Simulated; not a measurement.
# InCl (SMILES [Cl][In]): wB97M-V/def2-TZVPPD (core potential)

What is the electronic atomisation energy of InCl at wB97M-V/def2-TZVPPD (core potential)? 

The calculation is run with an electronic-structure code.

26 further runs of the same task are left out: 26 set aside as unsound or not needed.

## 1. Starting point

InCl has 2 atoms, charge 0, and is taken as a singlet. SMILES: `[Cl][In]`. The shape is that of a PBE0-D4/def2-TZVP optimisation.

Bond lengths: Cl1–In2 2.414 Å.

## 2. A single-point energy at wB97M-V/def2-TZVPPD (core potential)

File run.yaml:

```yaml
crystal:
  periodic: [false, false, false]
  atoms:
    - symbol: Cl
      position_ang: [0.000000, -0.000000, -0.013930]
    - symbol: In
      position_ang: [-0.000000, 0.000000, 2.399590]
basis:
  gaussian:
    orbitals: def2-TZVPPD.json
hamiltonian:
  xc: {name: wB97M-V}
accuracy: high
output: {orbitals: {seedname: orbitals}}
```

The basis set def2-TZVPPD is read from a file made from the Basis Set Exchange's data (not shown).

Launch:

```bash
$ dft run run.yaml --threads 1 --pin off --max-ram 3480MiB --events-out events.jsonl --progress --plain --runs-dir runs
```

Standard output:

```text
Warning: RAYON_NUM_THREADS=1 ignored (pool sized by the plan → 1); use --threads N
Functional definition: wB97M-V
  name "wB97M-V"
  parameter omega = 0.3/bohr
  parameter cx = 0.15
  parameter cx01 = 1.007
  parameter cx10 = 0.259
  parameter css00 = 0.443
  parameter css04 = -1.437
  parameter css10 = -4.535
  parameter css20 = -3.390
  parameter css43 = 4.278
  parameter cos00 = 1.000
  parameter cos10 = 1.358
  parameter cos20 = 2.924
  parameter cos21 = -8.812
  parameter cos60 = -1.390
  parameter cos61 = 9.142
  parameter b = 6.0
  parameter c = 0.01
  gx(w, u) = 1 - cx + cx01*u + cx10*w
  gss(w, u) = css00 + css04*u^4 + css10*w + css20*w^2 + css43*w^4*u^3
  gos(w, u) = cos00 + cos10*w + (cos20 + cos21*u)*w^2 + (cos60 + cos61*u)*w^6
  exchange = spin_sum(e_x_unif_sr(omega)*gx(b97_w, b97_u_x)) + cx*exact_x_sr(omega) + exact_x_lr(omega)
  correlation = spin_sum(e_c_pw_mod_same_spin*gss(b97_w, b97_u_same))
      + integral(e_c_pw_mod_opposite_spin*gos(b97_w_opposite, b97_u_opposite)) + vv10(b, c)
1648 factors; integrals over basis functions are off by at most 3.5e-9 eV
411 factors; integrals over basis functions are off by at most 1.8e-9 eV
mean field evaluation 1: about -17695.8694 eV, gradient 1.9e1 eV
mean field evaluation 2: about -17696.3945 eV, gradient 1.9e1 eV
mean field evaluation 4: about -17697.1035 eV, gradient 1.4e0 eV
mean field evaluation 8: about -17697.1297 eV, gradient 3.2e-2 eV
mean field evaluation 16: about -17697.1297 eV, gradient 5.2e-5 eV
mean field -17697.12974389 eV, -650.3575225426 hartree, gradient 1.7e-8 eV, S^2 0.000000; 0 other end points of the search recorded, 0 dependent functions left out
reference -17697.12974874 eV, -650.3575227210 hartree; 19, 19 occupied and 88, 88 virtual orbitals, 1648 factors
Total energy: -17697.12974874 eV, -650.3575227210 hartree
```

Run time: 52 s. Hardware: 1 thread of Arm Neoverse V1, shared host; peak memory 0.51 GiB.

## 3. The Cl atom at the same level

File molecule.yaml:

```yaml
basis:
  gaussian:
    orbitals: def2-TZVPPD.json
crystal:
  periodic: [false, false, false]
  atoms:
    - {symbol: Cl, position_ang: [0.000000, 0.000000, 0.000000]}
accuracy: high
magnetization:
  spin_polarized: true
  initial_magnetization: 1
hamiltonian:
  xc: {name: wB97M-V}
```

The basis set def2-TZVPPD is read from a file made from the Basis Set Exchange's data (not shown).

Launch:

```bash
$ dft run molecule.yaml --threads 1 --pin off --max-ram 3480MiB --events-out events.jsonl --progress --plain --runs-dir runs
```

Standard output (excerpt; [...] marks lines left out):

```text
Warning: RAYON_NUM_THREADS=1 ignored (pool sized by the plan → 1); use --threads N
[... 2 set-up lines as earlier in the session ...]
[...]
  gx(w, u) = 1 - cx + cx01*u + cx10*w
  gss(w, u) = css00 + css04*u^4 + css10*w + css20*w^2 + css43*w^4*u^3
  gos(w, u) = cos00 + cos10*w + (cos20 + cos21*u)*w^2 + (cos60 + cos61*u)*w^6
[...]
      + integral(e_c_pw_mod_opposite_spin*gos(b97_w_opposite, b97_u_opposite)) + vv10(b, c)
487 factors; integrals over basis functions are off by at most 2.9e-9 eV
154 factors; integrals over basis functions are off by at most 1.8e-9 eV
[...]
mean field -12520.66951567 eV, -460.1261178861 hartree, gradient 2.8e-8 eV, S^2 0.752213; 0 other end points of the search recorded, 0 dependent functions left out
reference -12520.66952009 eV, -460.1261180486 hartree; 9, 8 occupied and 42, 43 virtual orbitals, 487 factors
Total energy: -12520.66952009 eV, -460.1261180486 hartree
```

It took 11 s on 1 thread of Arm Neoverse V1, shared host; peak memory 0.25 GiB.

## 4. The In atom

File molecule.yaml:

```yaml
crystal:
  periodic: [false, false, false]
  atoms:
    - {symbol: In, position_ang: [0.000000, 0.000000, 0.000000]}
basis:
  gaussian:
    orbitals: def2-TZVPPD.json
magnetization:
  spin_polarized: true
  initial_magnetization: 1
hamiltonian:
  xc: {name: wB97M-V}
accuracy: high
```

The basis set def2-TZVPPD is read from a file made from the Basis Set Exchange's data (not shown).

Run the same way, it converges to -190.06095 Eh (log not shown).

## 5. Results

At wB97M-V/def2-TZVPPD (core potential):

| quantity | value |
| --- | --- |
| molecule: total energy | -650.35752 Eh |
| molecule: HOMO energy | -9.33 eV |
| molecule: LUMO energy | -0.34 eV |
| molecule: HOMO–LUMO gap | 8.99 eV |
| Cl atom: total energy | -460.12612 Eh |
| Cl atom: ⟨S²⟩ | 0.752 |
| In atom: total energy | -190.06095 Eh |
| In atom: ⟨S²⟩ | 0.753 |
| electronic atomisation energy | 4.638 eV |

In words: Taking the molecule apart into free atoms costs 4.64 eV (107 kcal/mol), before zero-point energy and without spin-orbit coupling.
